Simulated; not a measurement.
# TiW2N3: properties of a relaxed candidate, part 4 of 4

The task, for TiW2N3: compute bands, density of states and charges, tighten the relaxation, compute its phonons and get its elastic tensor.

DFT PBE, scalar-relativistic, plane waves, PAW. The steps go on from the part before.

## (7) Strained cells: the elastic tensor

Input file input.yaml:

```yaml
crystal:
  lattice:
    - [4.9739961024, 0.0, 0.0]
    - [-2.4869980512, 4.307606983, 0.0]
    - [0.0, 0.0, 2.8168353559]
  atoms:
    - { symbol: Ti, position: [0.0, 0.0, 0.5] }
    - { symbol: W, position: [0.6666666667, 0.3333333333, 0.5] }
    - { symbol: W, position: [0.3333333333, 0.6666666667, 0.5] }
    - { symbol: "N", position: [0.6675369569, 0.0, 0.0] }
    - { symbol: "N", position: [0.3324630431, 0.3324630431, 0.0] }
    - { symbol: "N", position: [0.0, 0.6675369569, 0.0] }
basis:
  ecutwfc: 420
kpoints:
  mp_grid: { grid: [12, 12, 14] }
hamiltonian:
  xc: pbe
scf:
  occupations: { method: fermi_dirac, width: 0.15 }
output:
  forces: true
  stress: true
  eigenvalues: true
elastic:
  mode: relaxed_ion
  amplitude: 0.005
  stencil: two_point
```

Command:

```sh
> dft run input.yaml --threads 1 --pin off --max-ram 2560MiB --backend cpu --events-out ev --progress --plain --runs-dir out
```

Output:

```text
Warning: RAYON_NUM_THREADS=1 ignored (pool sized by the plan → 1); use --threads N
band count auto-derived: 36 (N_el = 55.0; filled up to band 28; 34 by the electrons, moments and atoms)
Engine: dft, aarch64-unknown-linux-gnu
Pseudopotentials: kind: paw
Pseudopotential: Ti, paw, valence charge 12, recommended cutoff 420 eV (normal), Ti.paw
Pseudopotential: W, paw, valence charge 14, recommended cutoff 420 eV (normal), W.paw
Pseudopotential: N, paw, valence charge 5, recommended cutoff 420 eV (normal), N.paw
Functional definition: PBE
  parameter kappa = 0.804
  parameter beta = 0.06672455060314922
  exchange = pbe_x(kappa = kappa, mu = beta*pi^2/3)
  correlation = pbe_c(beta = beta)
Crystal: 6 atoms, lattice volume = 60.354 Å³
Basis set: ecut = 420 eV, 1191 PW (Γ), exchange–correlation on 72×72×40 points (8 copies of the dense FFT grid, shifted against one another)
Bands: 36, of which v1, the nominal top of the filled ones, is band 28 counted from 1 (27 counted from 0)
Symmetry: 12 space group operations
Space group: P-62m (ITA 189), of the structure as read, at distance tolerance 3.9e-5 Å
k-points: 152 of 2016 (time reversal used)
Non-local potential: Ti, projectors of the file, l = 0: 3, l = 1: 2, l = 2: 3, l = 3: 1
Non-local potential: W, projectors of the file, l = 0: 3, l = 1: 2, l = 2: 2, l = 3: 1
Non-local potential: N, projectors of the file, l = 0: 2, l = 1: 2, l = 2: 1
PAW form: soft (Blöchl's): semilocal exchange-correlation on the pseudo side does not see the compensation charge
PAW one-centre angular grid: Ti, 590 points (default); XC on 64 Gauss nodes
PAW one-centre angular grid: W, 590 points (default); XC on 64 Gauss nodes
PAW one-centre angular grid: N, 110 points (default); XC on 64 Gauss nodes
Initial density: superposition of atomic densities (neutral atoms: chi_scale 0, normalization atom), corrected by the library's trained network
Initial wavefunctions: pseudopotential atomic-orbital guess
Functional: x = pbe(κ = 0.804, μ = 0.2195149727645171), c = pbe(β = 0.06672455060314922)
SCF iter   1: F=—  HF=-24425.933080 eV  |F-HF|=—  |Δ(HF+E_count)|=         —  Δρ=2.38e-2  dr2=6.36e-1  ethr=1.77e-3  ⟨swp⟩=5.0  Hψ=21855  notcnv=0
preconditioner: auto → Kerker (q_TF=auto, 2.686 Å⁻¹)  [metal: Δε(μ)=0.025 eV  Ē_g=9.486 eV  σ=0.150 eV  W_gap=0.04  n_scr=26 (ndim 8)  ℏωp=26.6 eV  f_vac=0.000  D(μ)=2.03/eV (n_scr^D=8)]
SCF iter   2: F=—  HF=-24425.886450 eV  |F-HF|=—  |Δ(HF+E_count)|=   4.66e-2  Δρ=1.23e-2  dr2=1.99e-1  ethr=1.16e-3  ⟨swp⟩=2.0  Hψ=7447  notcnv=0  defer=1
SCF iter   3: F=—  HF=-24425.865356 eV  |F-HF|=—  |Δ(HF+E_count)|=   2.11e-2  Δρ=1.86e-3  dr2=6.26e-3  ethr=3.62e-4  ⟨swp⟩=1.8  Hψ=5916  notcnv=0
SCF iter   4: F=—  HF=-24425.864463 eV  |F-HF|=—  |Δ(HF+E_count)|=   8.93e-4  Δρ=3.83e-4  dr2=7.88e-5  ethr=1.14e-5  ⟨swp⟩=2.2  Hψ=6906  notcnv=0
SCF iter   5: F=—  HF=-24425.864462 eV  |F-HF|=—  |Δ(HF+E_count)|=   1.30e-6  Δρ=1.12e-4  dr2=8.97e-6  ethr=1.43e-7  ⟨swp⟩=2.0  Hψ=8146  notcnv=0
SCF iter   6: F=—  HF=-24425.864463 eV  |F-HF|=—  |Δ(HF+E_count)|=   6.33e-7  Δρ=2.75e-5  dr2=3.46e-7  ethr=1.63e-8  ⟨swp⟩=2.0  Hψ=7463  notcnv=0
SCF iter   7: F=—  HF=-24425.864468 eV  |F-HF|=—  |Δ(HF+E_count)|=   5.54e-6  Δρ=6.33e-6  dr2=2.06e-8  ethr=6.30e-10  ⟨swp⟩=2.0  Hψ=8123  notcnv=0
SCF iter   8: F=—  HF=-24425.864468 eV  |F-HF|=—  |Δ(HF+E_count)|=   3.86e-9  Δρ=9.59e-7  dr2=5.88e-10  ethr=3.75e-11  ⟨swp⟩=2.0  Hψ=7511  notcnv=0
SCF iter   9: F=—  HF=-24425.864468 eV  |F-HF|=—  |Δ(HF+E_count)|=  9.82e-11  Δρ=1.50e-7  dr2=1.24e-11  ethr=1.07e-12  ⟨swp⟩=2.0  Hψ=7877  notcnv=0
SCF iter  10: F=—  HF=-24425.864468 eV  |F-HF|=—  |Δ(HF+E_count)|=  1.09e-11  Δρ=3.28e-8  dr2=6.98e-13  ethr=2.26e-14 (applied; sched 1.00e-12)  ⟨swp⟩=2.5  Hψ=8808  notcnv=0
SCF iter  11: F=-24425.864468 eV  HF=-24425.864468 eV  |F-HF|=3.64e-12  |Δ(HF+E_count)|=  7.28e-12  Δρ=6.75e-9  dr2=2.61e-14  ethr=1.00e-12  ⟨swp⟩=4.6  Hψ=17364  notcnv=0
the search or the solves at the SCF's close seem to have found levels that the self-consistency loop had missed (the run counts 1). By its estimate they hold 1.75e-12 electrons. The energies and the density leave them out; if the run goes on with those levels, later outputs use occupations computed again with them
SCF 1 converged in 11 iterations: F = -24425.864468 eV  dr2 = 2.61e-14
relax step   1: F+E_penalty+E_count = -24425.86446814 eV  Δ(F+E_penalty+E_count) = +0.000e0 eV  max|allowed force component| = 5.708e-4 eV/Å  Δτ_max = 0.0000 Å  (11 SCF iters, accepted)
Initial density: handed on by an earlier stage of this run
Initial wavefunctions: pseudopotential atomic-orbital guess (no wavefunctions were taken with the density)
iter 1 solved again at ethr=1.87e-8 eV; its pass at ethr=3.10e-3 eV (dr2=1.03e-5 eV) is discarded
SCF iter   1: F=—  HF=-24425.864461 eV  |F-HF|=—  |Δ(HF+E_count)|=         —  Δρ=6.64e-5  dr2=6.98e-6  ethr=1.87e-8  ⟨swp⟩=3.7  Hψ=37679  notcnv=0
preconditioner: auto → Kerker (q_TF=auto, 2.686 Å⁻¹)  [metal: Δε(μ)=0.003 eV  Ē_g=9.629 eV  σ=0.150 eV  W_gap=0.00  n_scr=26 (ndim 8)  ℏωp=26.6 eV  f_vac=0.000  D(μ)=2.11/eV (n_scr^D=8)]
SCF iter   2: F=—  HF=-24425.864461 eV  |F-HF|=—  |Δ(HF+E_count)|=   3.48e-8  Δρ=3.82e-5  dr2=2.67e-6  ethr=1.27e-8  ⟨swp⟩=1.0  Hψ=5473  notcnv=0
SCF iter   3: F=—  HF=-24425.864468 eV  |F-HF|=—  |Δ(HF+E_count)|=   7.42e-6  Δρ=5.57e-6  dr2=4.23e-8  ethr=4.85e-9  ⟨swp⟩=2.3  Hψ=6854  notcnv=0
SCF iter   4: F=—  HF=-24425.864468 eV  |F-HF|=—  |Δ(HF+E_count)|=   1.17e-8  Δρ=1.55e-6  dr2=1.23e-9  ethr=7.69e-11  ⟨swp⟩=2.0  Hψ=7235  notcnv=0
SCF iter   5: F=—  HF=-24425.864468 eV  |F-HF|=—  |Δ(HF+E_count)|=  1.78e-10  Δρ=3.46e-7  dr2=5.68e-11  ethr=2.24e-12  ⟨swp⟩=2.0  Hψ=8959  notcnv=0
SCF iter   6: F=—  HF=-24425.864468 eV  |F-HF|=—  |Δ(HF+E_count)|=  3.27e-11  Δρ=8.23e-8  dr2=3.66e-12  ethr=1.03e-13 (applied; sched 1.00e-12)  ⟨swp⟩=2.3  Hψ=7868  notcnv=0
SCF iter   7: F=—  HF=-24425.864468 eV  |F-HF|=—  |Δ(HF+E_count)|=  1.09e-11  Δρ=1.70e-8  dr2=2.13e-13  ethr=6.66e-15 (applied; sched 1.00e-12)  ⟨swp⟩=2.1  Hψ=7597  notcnv=0
SCF iter   8: F=-24425.864468 eV  HF=-24425.864468 eV  |F-HF|=1.46e-11  |Δ(HF+E_count)|=    0.00e0  Δρ=3.83e-9  dr2=1.01e-14  ethr=1.00e-12  ⟨swp⟩=4.0  Hψ=16049  notcnv=0
SCF 2 converged in 8 iterations: F = -24425.864468 eV  dr2 = 1.01e-14
relax step   2: F+E_penalty+E_count = -24425.86446817 eV  Δ(F+E_penalty+E_count) = -2.734e-8 eV  max|allowed force component| = 1.312e-4 eV/Å  Δτ_max = 0.0000 Å  (8 SCF iters, accepted)
Initial wavefunctions: those handed on with the density
iter 1 solved again at ethr=1.00e-12 eV; its pass at ethr=3.10e-3 eV (dr2=4.49e-10 eV) is discarded
SCF iter   1: F=—  HF=-24425.864465 eV  |F-HF|=—  |Δ(HF+E_count)|=         —  Δρ=1.24e-6  dr2=3.77e-10  ethr=1.00e-12  ⟨swp⟩=3.0  Hψ=26472  notcnv=0
SCF iter   2: F=—  HF=-24425.864468 eV  |F-HF|=—  |Δ(HF+E_count)|=   2.98e-6  Δρ=6.38e-7  dr2=1.46e-10  ethr=6.86e-13 (applied; sched 1.00e-12)  ⟨swp⟩=2.7  Hψ=10494  notcnv=0
SCF iter   3: F=—  HF=-24425.864468 eV  |F-HF|=—  |Δ(HF+E_count)|=  1.46e-11  Δρ=2.91e-7  dr2=3.18e-11  ethr=2.65e-13 (applied; sched 1.00e-12)  ⟨swp⟩=2.2  Hψ=6672  notcnv=0
SCF iter   4: F=—  HF=-24425.864468 eV  |F-HF|=—  |Δ(HF+E_count)|=  3.64e-12  Δρ=5.10e-8  dr2=1.88e-12  ethr=5.78e-14 (applied; sched 1.00e-12)  ⟨swp⟩=2.0  Hψ=7121  notcnv=0
SCF iter   5: F=—  HF=-24425.864468 eV  |F-HF|=—  |Δ(HF+E_count)|=    0.00e0  Δρ=3.15e-8  dr2=2.79e-13  ethr=3.41e-15 (applied; sched 1.00e-12)  ⟨swp⟩=2.2  Hψ=7380  notcnv=0
iter 6 did not close the SCF: its close was put off for the readings that it lacked (scf_convergence_deferred on its scf_iter line)
SCF iter   6: F=-24425.864468 eV  HF=-24425.864468 eV  |F-HF|=1.46e-11  |Δ(HF+E_count)|=  1.82e-11  Δρ=1.40e-8  dr2=3.79e-14  ethr=5.07e-16 (applied; sched 1.00e-12)  ⟨swp⟩=1.5  Hψ=5852  notcnv=0
iter 7 did not close the SCF: its close was put off for the readings that it lacked (scf_convergence_deferred on its scf_iter line)
SCF iter   7: F=-24425.864468 eV  HF=-24425.864468 eV  |F-HF|=7.28e-12  |Δ(HF+E_count)|=  1.09e-11  Δρ=5.52e-9  dr2=6.71e-15  ethr=1.82e-16 (applied; sched 1.00e-12)  ⟨swp⟩=1.0  Hψ=5472  notcnv=0
iter 8 did not close the SCF: its close was put off for the readings that it lacked (scf_convergence_deferred on its scf_iter line)
SCF iter   8: F=-24425.864468 eV  HF=-24425.864468 eV  |F-HF|=1.46e-11  |Δ(HF+E_count)|=  7.28e-12  Δρ=1.87e-9  dr2=5.90e-16  ethr=1.82e-16 (applied; sched 1.00e-12)  ⟨swp⟩=1.0  Hψ=5472  notcnv=0
iter 9 did not close the SCF: its close was put off for the readings that it lacked (scf_convergence_deferred on its scf_iter line)
SCF iter   9: F=-24425.864468 eV  HF=-24425.864468 eV  |F-HF|=3.64e-12  |Δ(HF+E_count)|=  2.91e-11  Δρ=5.57e-10  dr2=7.31e-17  ethr=1.82e-16 (applied; sched 1.00e-12)  ⟨swp⟩=1.0  Hψ=5472  notcnv=0
SCF iter  10: F=-24425.864468 eV  HF=-24425.864468 eV  |F-HF|=7.28e-12  |Δ(HF+E_count)|=  2.18e-11  Δρ=5.17e-11  dr2=1.80e-18  ethr=1.00e-12  ⟨swp⟩=1.4  Hψ=11666  notcnv=0
SCF 3 converged in 10 iterations: F = -24425.864468 eV  dr2 = 1.80e-18
relax step   3: F+E_penalty+E_count = -24425.86446817 eV  Δ(F+E_penalty+E_count) = -1.513e-9 eV  max|allowed force component| = 5.283e-9 eV/Å  Δτ_max = 0.0000 Å  (10 SCF iters, accepted)
[... from here on, the SCF cycles and remarks between the steps are left out ...]
relax step   1: F+E_penalty+E_count = -24425.86144559 eV  Δ(F+E_penalty+E_count) = +0.000e0 eV  max|allowed force component| = 1.445e-2 eV/Å  Δτ_max = 0.0000 Å  (11 SCF iters, accepted)
relax step   2: F+E_penalty+E_count = -24425.86146969 eV  Δ(F+E_penalty+E_count) = -2.410e-5 eV  max|allowed force component| = 5.977e-3 eV/Å  Δτ_max = 0.0008 Å  (8 SCF iters, accepted)
relax step   3: F+E_penalty+E_count = -24425.86147159 eV  Δ(F+E_penalty+E_count) = -1.900e-6 eV  max|allowed force component| = 1.519e-3 eV/Å  Δτ_max = 0.0002 Å  (8 SCF iters, accepted)
relax step   4: F+E_penalty+E_count = -24425.86147176 eV  Δ(F+E_penalty+E_count) = -1.716e-7 eV  max|allowed force component| = 1.390e-3 eV/Å  Δτ_max = 0.0002 Å  (7 SCF iters, accepted)
relax step   5: F+E_penalty+E_count = -24425.86147183 eV  Δ(F+E_penalty+E_count) = -7.399e-8 eV  max|allowed force component| = 7.897e-5 eV/Å  Δτ_max = 0.0001 Å  (11 SCF iters, accepted)
relax step   6: F+E_penalty+E_count = -24425.86147184 eV  Δ(F+E_penalty+E_count) = -4.948e-10 eV  max|allowed force component| = 1.075e-6 eV/Å  Δτ_max = 0.0000 Å  (10 SCF iters, accepted)
relax step   1: F+E_penalty+E_count = -24425.86150335 eV  Δ(F+E_penalty+E_count) = +0.000e0 eV  max|allowed force component| = 1.221e-2 eV/Å  Δτ_max = 0.0000 Å  (11 SCF iters, accepted)
relax step   2: F+E_penalty+E_count = -24425.86152559 eV  Δ(F+E_penalty+E_count) = -2.224e-5 eV  max|allowed force component| = 7.158e-4 eV/Å  Δτ_max = 0.0009 Å  (8 SCF iters, accepted)
relax step   3: F+E_penalty+E_count = -24425.86152564 eV  Δ(F+E_penalty+E_count) = -5.120e-8 eV  max|allowed force component| = 1.509e-5 eV/Å  Δτ_max = 0.0000 Å  (11 SCF iters, accepted)
relax step   1: F+E_penalty+E_count = -24425.86067357 eV  Δ(F+E_penalty+E_count) = +0.000e0 eV  max|allowed force component| = 2.301e-2 eV/Å  Δτ_max = 0.0000 Å  (11 SCF iters, accepted)
relax step   2: F+E_penalty+E_count = -24425.86071999 eV  Δ(F+E_penalty+E_count) = -4.642e-5 eV  max|allowed force component| = 2.474e-4 eV/Å  Δτ_max = 0.0014 Å  (8 SCF iters, accepted)
relax step   3: F+E_penalty+E_count = -24425.86071999 eV  Δ(F+E_penalty+E_count) = -5.355e-9 eV  max|allowed force component| = 3.561e-7 eV/Å  Δτ_max = 0.0000 Å  (10 SCF iters, accepted)
relax step   1: F+E_penalty+E_count = -24425.86078813 eV  Δ(F+E_penalty+E_count) = +0.000e0 eV  max|allowed force component| = 2.220e-2 eV/Å  Δτ_max = 0.0000 Å  (11 SCF iters, accepted)
relax step   2: F+E_penalty+E_count = -24425.86083221 eV  Δ(F+E_penalty+E_count) = -4.408e-5 eV  max|allowed force component| = 5.030e-4 eV/Å  Δτ_max = 0.0013 Å  (8 SCF iters, accepted)
SCF iter   1: F=—  HF=-24425.860834 eV  |F-HF|=—  |Δ(HF+E_count)|=         —  Δρ=3.62e-6  dr2=4.83e-9  ethr=9.13e-11  ⟨swp⟩=10.1  Hψ=26096  notcnv=0
preconditioner: auto → Kerker (q_TF=auto, 2.684 Å⁻¹)  [metal: Δε(μ)=0.010 eV  Ē_g=9.580 eV  σ=0.150 eV  W_gap=0.02  n_scr=26 (ndim 8)  ℏωp=26.5 eV  f_vac=0.000  D(μ)=2.14/eV (n_scr^D=14)]
SCF iter   2: F=—  HF=-24425.860832 eV  |F-HF|=—  |Δ(HF+E_count)|=   1.87e-6  Δρ=1.96e-6  dr2=1.63e-9  ethr=8.78e-12  ⟨swp⟩=2.0  Hψ=10852  notcnv=0
SCF iter   3: F=—  HF=-24425.860832 eV  |F-HF|=—  |Δ(HF+E_count)|=  3.46e-10  Δρ=5.35e-7  dr2=1.36e-10  ethr=2.97e-12  ⟨swp⟩=2.0  Hψ=7624  notcnv=0
SCF iter   4: F=—  HF=-24425.860832 eV  |F-HF|=—  |Δ(HF+E_count)|=  2.18e-11  Δρ=2.19e-7  dr2=2.67e-11  ethr=2.47e-13 (applied; sched 1.00e-12)  ⟨swp⟩=2.0  Hψ=6539  notcnv=0
SCF iter   5: F=—  HF=-24425.860832 eV  |F-HF|=—  |Δ(HF+E_count)|=  1.82e-11  Δρ=5.24e-8  dr2=1.72e-12  ethr=4.85e-14 (applied; sched 1.00e-12)  ⟨swp⟩=2.3  Hψ=7251  notcnv=0
iter 6 did not close the SCF: its close was put off for the readings that it lacked (scf_convergence_deferred on its scf_iter line)
SCF iter   6: F=-24425.860832 eV  HF=-24425.860832 eV  |F-HF|=3.64e-12  |Δ(HF+E_count)|=  1.46e-11  Δρ=8.49e-9  dr2=3.82e-14  ethr=3.12e-15 (applied; sched 1.00e-12)  ⟨swp⟩=2.1  Hψ=7391  notcnv=0
iter 7 did not close the SCF: its close was put off for the readings that it lacked (scf_convergence_deferred on its scf_iter line)
SCF iter   7: F=-24425.860832 eV  HF=-24425.860832 eV  |F-HF|=3.64e-12  |Δ(HF+E_count)|=  3.64e-12  Δρ=1.76e-9  dr2=6.52e-16  ethr=1.82e-16 (applied; sched 1.00e-12)  ⟨swp⟩=1.6  Hψ=6277  notcnv=0
iter 8 did not close the SCF: its close was put off for the readings that it lacked (scf_convergence_deferred on its scf_iter line)
SCF iter   8: F=-24425.860832 eV  HF=-24425.860832 eV  |F-HF|=7.28e-12  |Δ(HF+E_count)|=    0.00e0  Δρ=5.74e-10  dr2=9.47e-17  ethr=1.82e-16 (applied; sched 1.00e-12)  ⟨swp⟩=1.0  Hψ=5472  notcnv=0
iter 9 did not close the SCF: its close was put off for the readings that it lacked (scf_convergence_deferred on its scf_iter line)
SCF iter   9: F=-24425.860832 eV  HF=-24425.860832 eV  |F-HF|=1.09e-11  |Δ(HF+E_count)|=  3.64e-12  Δρ=1.42e-10  dr2=8.24e-18  ethr=1.82e-16 (applied; sched 1.00e-12)  ⟨swp⟩=1.0  Hψ=5472  notcnv=0
SCF iter  10: F=-24425.860832 eV  HF=-24425.860832 eV  |F-HF|=7.28e-12  |Δ(HF+E_count)|=  7.28e-12  Δρ=1.79e-11  dr2=1.85e-19  ethr=1.00e-12  ⟨swp⟩=1.0  Hψ=11552  notcnv=0
SCF 22 converged in 10 iterations: F = -24425.860832 eV  dr2 = 1.85e-19
relax step   3: F+E_penalty+E_count = -24425.86083223 eV  Δ(F+E_penalty+E_count) = -2.266e-8 eV  max|allowed force component| = 7.059e-7 eV/Å  Δτ_max = 0.0000 Å  (10 SCF iters, accepted)
iter 1 solved again at ethr=1.00e-12 eV; its pass at ethr=3.10e-3 eV (dr2=1.38e-10 eV) is discarded
SCF iter   1: F=—  HF=-24425.860834 eV  |F-HF|=—  |Δ(HF+E_count)|=         —  Δρ=9.02e-7  dr2=1.39e-10  ethr=1.00e-12  ⟨swp⟩=2.1  Hψ=25694  notcnv=0
SCF iter   2: F=—  HF=-24425.860832 eV  |F-HF|=—  |Δ(HF+E_count)|=   1.87e-6  Δρ=4.03e-7  dr2=2.86e-11  ethr=2.53e-13 (applied; sched 1.00e-12)  ⟨swp⟩=3.0  Hψ=11712  notcnv=0
SCF iter   3: F=—  HF=-24425.860832 eV  |F-HF|=—  |Δ(HF+E_count)|=  1.09e-11  Δρ=2.75e-7  dr2=1.24e-11  ethr=5.21e-14 (applied; sched 1.00e-12)  ⟨swp⟩=1.0  Hψ=5472  notcnv=0
SCF iter   4: F=—  HF=-24425.860832 eV  |F-HF|=—  |Δ(HF+E_count)|=  3.64e-12  Δρ=1.58e-7  dr2=4.19e-12  ethr=2.26e-14 (applied; sched 1.00e-12)  ⟨swp⟩=1.0  Hψ=5472  notcnv=0
SCF iter   5: F=—  HF=-24425.860832 eV  |F-HF|=—  |Δ(HF+E_count)|=    0.00e0  Δρ=1.18e-7  dr2=2.36e-12  ethr=7.62e-15 (applied; sched 1.00e-12)  ⟨swp⟩=1.0  Hψ=5472  notcnv=0
SCF iter   6: F=—  HF=-24425.860832 eV  |F-HF|=—  |Δ(HF+E_count)|=  1.82e-11  Δρ=9.48e-8  dr2=1.54e-12  ethr=4.29e-15 (applied; sched 1.00e-12)  ⟨swp⟩=1.0  Hψ=5472  notcnv=0
SCF iter   7: F=—  HF=-24425.860832 eV  |F-HF|=—  |Δ(HF+E_count)|=    0.00e0  Δρ=6.72e-8  dr2=7.69e-13  ethr=2.80e-15 (applied; sched 1.00e-12)  ⟨swp⟩=1.0  Hψ=5472  notcnv=0
SCF iter   8: F=—  HF=-24425.860832 eV  |F-HF|=—  |Δ(HF+E_count)|=  3.64e-12  Δρ=4.78e-8  dr2=3.91e-13  ethr=1.40e-15 (applied; sched 1.00e-12)  ⟨swp⟩=1.0  Hψ=5472  notcnv=0
SCF iter   9: F=—  HF=-24425.860832 eV  |F-HF|=—  |Δ(HF+E_count)|=    0.00e0  Δρ=3.39e-8  dr2=1.94e-13  ethr=7.11e-16 (applied; sched 1.00e-12)  ⟨swp⟩=1.0  Hψ=5472  notcnv=0
iter 10 did not close the SCF: its close was put off for the readings that it lacked (scf_convergence_deferred on its scf_iter line)
SCF iter  10: F=-24425.860832 eV  HF=-24425.860832 eV  |F-HF|=7.28e-12  |Δ(HF+E_count)|=  7.28e-12  Δρ=1.30e-9  dr2=7.80e-16  ethr=3.54e-16 (applied; sched 1.00e-12)  ⟨swp⟩=2.2  Hψ=7205  notcnv=0
iter 11 did not close the SCF: its close was put off for the readings that it lacked (scf_convergence_deferred on its scf_iter line)
SCF iter  11: F=-24425.860832 eV  HF=-24425.860832 eV  |F-HF|=7.28e-12  |Δ(HF+E_count)|=  1.46e-11  Δρ=9.41e-10  dr2=4.29e-16  ethr=1.82e-16 (applied; sched 1.00e-12)  ⟨swp⟩=1.0  Hψ=5472  notcnv=0
iter 12 did not close the SCF: its close was put off for the readings that it lacked (scf_convergence_deferred on its scf_iter line)
SCF iter  12: F=-24425.860832 eV  HF=-24425.860832 eV  |F-HF|=0.00e0  |Δ(HF+E_count)|=  7.28e-12  Δρ=3.33e-10  dr2=4.70e-17  ethr=1.82e-16 (applied; sched 1.00e-12)  ⟨swp⟩=1.0  Hψ=5472  notcnv=0
iter 13 did not close the SCF: its close was put off for the readings that it lacked (scf_convergence_deferred on its scf_iter line)
SCF iter  13: F=-24425.860832 eV  HF=-24425.860832 eV  |F-HF|=7.28e-12  |Δ(HF+E_count)|=    0.00e0  Δρ=1.52e-10  dr2=1.09e-17  ethr=1.82e-16 (applied; sched 1.00e-12)  ⟨swp⟩=1.0  Hψ=5472  notcnv=0
SCF iter  14: F=-24425.860832 eV  HF=-24425.860832 eV  |F-HF|=3.64e-12  |Δ(HF+E_count)|=  7.28e-12  Δρ=3.51e-11  dr2=4.47e-19  ethr=1.00e-12  ⟨swp⟩=1.1  Hψ=11564  notcnv=0
SCF 23 converged in 14 iterations: F = -24425.860832 eV  dr2 = 4.47e-19
Crystal: 6 atoms, lattice volume = 60.353 Å³
Basis set: ecut = 420 eV, 1195 PW (Γ), exchange–correlation on 72×72×40 points (8 copies of the dense FFT grid, shifted against one another)
Symmetry: 2 space group operations
k-points: 554 of 2016 (time reversal used)
iter 1 solved again at ethr=1.95e-5 eV; its pass at ethr=3.10e-3 eV (dr2=1.07e-2 eV) is discarded
SCF iter   1: F=—  HF=-24425.868296 eV  |F-HF|=—  |Δ(HF+E_count)|=         —  Δρ=5.58e-3  dr2=1.07e-2  ethr=1.95e-5  ⟨swp⟩=1.6  Hψ=104730  notcnv=0
preconditioner: auto → Kerker (q_TF=auto, 2.686 Å⁻¹)  [metal: Δε(μ)=0.001 eV  Ē_g=9.629 eV  σ=0.150 eV  W_gap=0.00  n_scr=26 (ndim 8)  ℏωp=26.6 eV  f_vac=0.000  D(μ)=2.11/eV (n_scr^D=8)]
SCF iter   2: F=—  HF=-24425.864914 eV  |F-HF|=—  |Δ(HF+E_count)|=   3.38e-3  Δρ=3.00e-3  dr2=3.36e-3  ethr=1.95e-5  ⟨swp⟩=1.0  Hψ=19951  notcnv=0
SCF iter   3: F=—  HF=-24425.863518 eV  |F-HF|=—  |Δ(HF+E_count)|=   1.40e-3  Δρ=2.76e-4  dr2=1.95e-5  ethr=6.11e-6  ⟨swp⟩=2.9  Hψ=36446  notcnv=0
SCF iter   4: F=—  HF=-24425.863525 eV  |F-HF|=—  |Δ(HF+E_count)|=   7.28e-6  Δρ=4.77e-5  dr2=7.02e-7  ethr=3.54e-8  ⟨swp⟩=2.0  Hψ=35298  notcnv=0
SCF iter   5: F=—  HF=-24425.863528 eV  |F-HF|=—  |Δ(HF+E_count)|=   2.69e-6  Δρ=5.22e-6  dr2=6.95e-9  ethr=1.28e-9  ⟨swp⟩=2.1  Hψ=30670  notcnv=0
SCF iter   6: F=—  HF=-24425.863528 eV  |F-HF|=—  |Δ(HF+E_count)|=   4.85e-9  Δρ=9.06e-7  dr2=2.77e-10  ethr=1.26e-11  ⟨swp⟩=2.1  Hψ=28651  notcnv=0
SCF iter   7: F=—  HF=-24425.863528 eV  |F-HF|=—  |Δ(HF+E_count)|=  8.37e-11  Δρ=1.68e-7  dr2=1.20e-11  ethr=5.04e-13 (applied; sched 1.00e-12)  ⟨swp⟩=2.0  Hψ=28630  notcnv=0
SCF iter   8: F=—  HF=-24425.863528 eV  |F-HF|=—  |Δ(HF+E_count)|=  3.64e-12  Δρ=3.39e-8  dr2=3.85e-13  ethr=2.19e-14 (applied; sched 1.00e-12)  ⟨swp⟩=2.0  Hψ=29076  notcnv=0
```

Wall time 21 min (1 thread of Arm Neoverse V2, shared host).

The run hit its time limit, so its numbers aren't used.

## (8) Summary of results

What follows sums up all 4 parts.

```
                 quantity                         value
                      gap                  none (metal)
states at the Fermi level          2.65 per eV per cell
            Bader charges  Ti +1.57, W +1.42, N -1.47 e
```

In words: It comes out metallic. Of the projected weight within 0.25 eV of the Fermi level, the largest part is W 5d (64 %) and Ti 3d (24 %). Charge transfer between the atoms is strong (Bader charges up to 1.6 e). Spin-orbit coupling is left out, which matters for the bands of W. 
